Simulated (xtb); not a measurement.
# B2SiNH7 (SMILES BB(N)[SiH3]): GFN2-xTB

Aim: a structure relaxation of B2SiNH7. 

The results are computed with xtb 6.7.1.

5 further runs of the same task are left out: 5 set aside as unsound or not needed.

### 1 Starting point

The species is B2SiNH7 (11 atoms), meant as a singlet with charge 0. SMILES: `BB(N)[SiH3]`. Geometry: a rough force-field guess. The run starts from this shape.

Bond lengths: B1–B2 1.595 Å, B2–N3 1.512 Å, B2–Si4 1.986 Å, B1–H5 1.220 Å, B1–H6 1.226 Å, N3–H7 1.019 Å, N3–H8 1.110 Å, Si4–H9 1.472 Å, Si4–H10 1.464 Å, Si4–H11 1.396 Å. Some angles: B1–B2–N3 119.5°, B1–B2–Si4 119.5°, N3–B2–Si4 121.0°, B2–B1–H5 122.5°, B2–B1–H6 122.7°, B2–N3–H7 108.5°, B2–N3–H8 104.4°, B2–Si4–H9 104.5°, B2–Si4–H10 107.1°, B2–Si4–H11 109.4°.

### 2 A geometry optimisation at GFN2-xTB

The input, detailed.inp:

```
$chrg 0
$spin 0
$end
```

The input, input.sdf:

```

     RDKit          3D

 11 10  0  0  0  0  0  0  0  0999 V2000
   -0.9078    1.5586    0.0828 B   0  0  0  0  0  0  0  0  0  0  0  0
   -0.2402    0.1275    0.3061 B   0  0  0  0  0  0  0  0  0  0  0  0
   -0.4843   -0.6146    1.6012 N   0  0  0  0  0  0  0  0  0  0  0  0
    0.9521   -0.6230   -1.0934 Si  0  0  0  0  0  4  0  0  0  0  0  0
   -0.7913    2.1810   -0.9601 H   0  0  0  0  0  0  0  0  0  0  0  0
   -1.6346    2.0875    0.9158 H   0  0  0  0  0  0  0  0  0  0  0  0
   -0.8274   -1.5475    1.3790 H   0  0  0  0  0  0  0  0  0  0  0  0
    0.5297   -0.7701    2.0247 H   0  0  0  0  0  0  0  0  0  0  0  0
    0.0798   -0.7983   -2.2664 H   0  0  0  0  0  0  0  0  0  0  0  0
    1.4000   -1.9335   -0.6201 H   0  0  0  0  0  0  0  0  0  0  0  0
    1.9893    0.2753   -1.3490 H   0  0  0  0  0  0  0  0  0  0  0  0
  2  1  1  0
  3  2  1  0
  4  2  1  0
  5  1  1  0
  6  1  1  0
  7  3  1  0
  8  3  1  0
  9  4  1  0
 10  4  1  0
 11  4  1  0
M  END
$$$$
```

The run is started by

```bash
$ xtb input.sdf --json --input detailed.inp --opt -P 1 > xtb.out 2> xtb.err
```

What it wrote:

```text
* xtb version 6.7.1
[...]
          :  # basis functions                  29          :
[...]
          :  # electrons                        22          :
[...]
          :  Hamiltonian                  GFN2-xTB          :
[...]
          :  net charge                          0          :
          :  unpaired electrons                  0          :
[...]
   *** convergence criteria satisfied after 16 iterations ***
[...]
   *** GEOMETRY OPTIMIZATION CONVERGED AFTER 28 ITERATIONS ***
[...]
   *** convergence criteria satisfied after 3 iterations ***
[...]
         ::                     SUMMARY                     ::
         :::::::::::::::::::::::::::::::::::::::::::::::::::::
         :: total energy             -10.665629870918 Eh    ::
         :: gradient norm              0.000637880570 Eh/a0 ::
         :: HOMO-LUMO gap              3.002429405354 eV    ::
         ::.................................................::
         :: SCC energy               -10.791560349159 Eh    ::
         :: -> isotropic ES            0.046266416537 Eh    ::
         :: -> anisotropic ES          0.006827526653 Eh    ::
         :: -> anisotropic XC          0.002402576172 Eh    ::
         :: -> dispersion             -0.005749534852 Eh    ::
         :: repulsion energy           0.125930478241 Eh    ::
         :: add. restraining           0.000000000000 Eh    ::
         :: total charge               0.000000000000 e     ::
         :::::::::::::::::::::::::::::::::::::::::::::::::::::
[...]
        11        2.0000           -0.3412784              -9.2867 (HOMO)
        12                         -0.2309412              -6.2842 (LUMO)
[...]
     #   Z          covCN         q      C6AA      α(0)
     1   5 B        2.847     0.147    19.032     7.285
     2   5 B        2.740     0.103    19.826     7.455
     3   7 N        2.566    -0.312    28.060     7.867
     4  14 Si       3.686     0.405    99.629    19.121
     5   1 H        0.936    -0.114     6.078     3.854
     6   1 H        0.936    -0.114     6.078     3.855
     7   1 H        0.860     0.146     1.427     1.871
     8   1 H        0.860     0.146     1.431     1.874
     9   1 H        0.915    -0.133     6.868     4.099
    10   1 H        0.913    -0.137     7.054     4.154
    11   1 H        0.916    -0.136     7.000     4.138
[...]
     #   Z sym  total        # sym  WBO       # sym  WBO       # sym  WBO
 ---------------------------------------------------------------------------
     1   5 B    3.180 --     2 B    1.121     5 H    0.963     6 H    0.963
     2   5 B    3.462 --     3 N    1.435     1 B    1.121     4 Si   0.787
     3   7 N    3.376 --     2 B    1.435     8 H    0.962     7 H    0.961
     4  14 Si   3.535 --    11 H    0.893     9 H    0.892    10 H    0.885
                             2 B    0.787
     5   1 H    0.987 --     1 B    0.963
     6   1 H    0.987 --     1 B    0.963
     7   1 H    0.979 --     3 N    0.961
     8   1 H    0.979 --     3 N    0.962
     9   1 H    0.982 --     4 Si   0.892
    10   1 H    0.981 --     4 Si   0.885
    11   1 H    0.982 --     4 Si   0.893
 ---------------------------------------------------------------------------
[...]
molecular dipole:
                 x           y           z       tot (Debye)
 q only:       -0.177      -0.505       0.619
   full:       -0.368      -0.511       0.885       2.760
molecular quadrupole (traceless):
[...]
          | TOTAL ENERGY              -10.665629870918 Eh   |
          | GRADIENT NORM               0.000637880570 Eh/α |
          | HOMO-LUMO GAP               3.002429405354 eV   |
           -------------------------------------------------
[...]
```

Standard error:

```text
normal termination of xtb
```

It took 0.37 s on 1 thread of Intel Xeon Platinum 8259CL at 2.50GHz (Skylake/Cascade Lake), shared host.

Step by step:

```csv
step,energy from the first frame kept (eV)
0,0.0000
2,-0.4621
4,-0.6585
6,-1.0371
8,-1.4520
10,-1.6523
12,-1.8244
14,-1.9373
16,-1.9779
18,-2.0132
20,-2.0266
22,-2.0413
24,-2.0470
26,-2.0486
27,-2.0486
```

After the run. Bond lengths: B1–B2 1.618 Å, B2–N3 1.387 Å, B2–Si4 1.986 Å, B1–H5 1.178 Å, B1–H6 1.178 Å, N3–H7 1.008 Å, N3–H8 1.009 Å, Si4–H9 1.474 Å, Si4–H10 1.480 Å, Si4–H11 1.473 Å. Some angles: B1–B2–N3 132.1°, B1–B2–Si4 111.9°, N3–B2–Si4 116.0°, B2–B1–H5 122.6°, B2–B1–H6 122.5°, B2–N3–H7 124.0°, B2–N3–H8 124.4°, B2–Si4–H9 114.5°, B2–Si4–H10 111.8°, B2–Si4–H11 115.9°.

### 3 What came out

At GFN2-xTB:

| quantity | value |
| --- | --- |
| total energy at the end | -10.66563 Eh |
| dipole moment | 2.76 D |
| HOMO energy | -9.29 eV |
| LUMO energy | -6.28 eV |
| HOMO–LUMO gap | 3.00 eV |
| dispersion energy | -15.10 kJ/mol |
| mean polarisability (D4 model) | 65.6 bohr³ |

What this shows: At the final geometry: Bond lengths: B1–B2 1.618 Å, B2–N3 1.387 Å, B2–Si4 1.986 Å, B1–H5 1.178 Å, B1–H6 1.178 Å, N3–H7 1.008 Å, N3–H8 1.009 Å, Si4–H9 1.474 Å, Si4–H10 1.480 Å, Si4–H11 1.473 Å. Some angles: B1–B2–N3 132.1°, B1–B2–Si4 111.9°, N3–B2–Si4 116.0°, B2–B1–H5 122.6°, B2–B1–H6 122.5°, B2–N3–H7 124.0°, B2–N3–H8 124.4°, B2–Si4–H9 114.5°, B2–Si4–H10 111.8°, B2–Si4–H11 115.9°. The optimisation took 28 steps and changed the energy by -2.049 eV. Mulliken charges run from -0.31 on N3 to +0.40 on Si4.
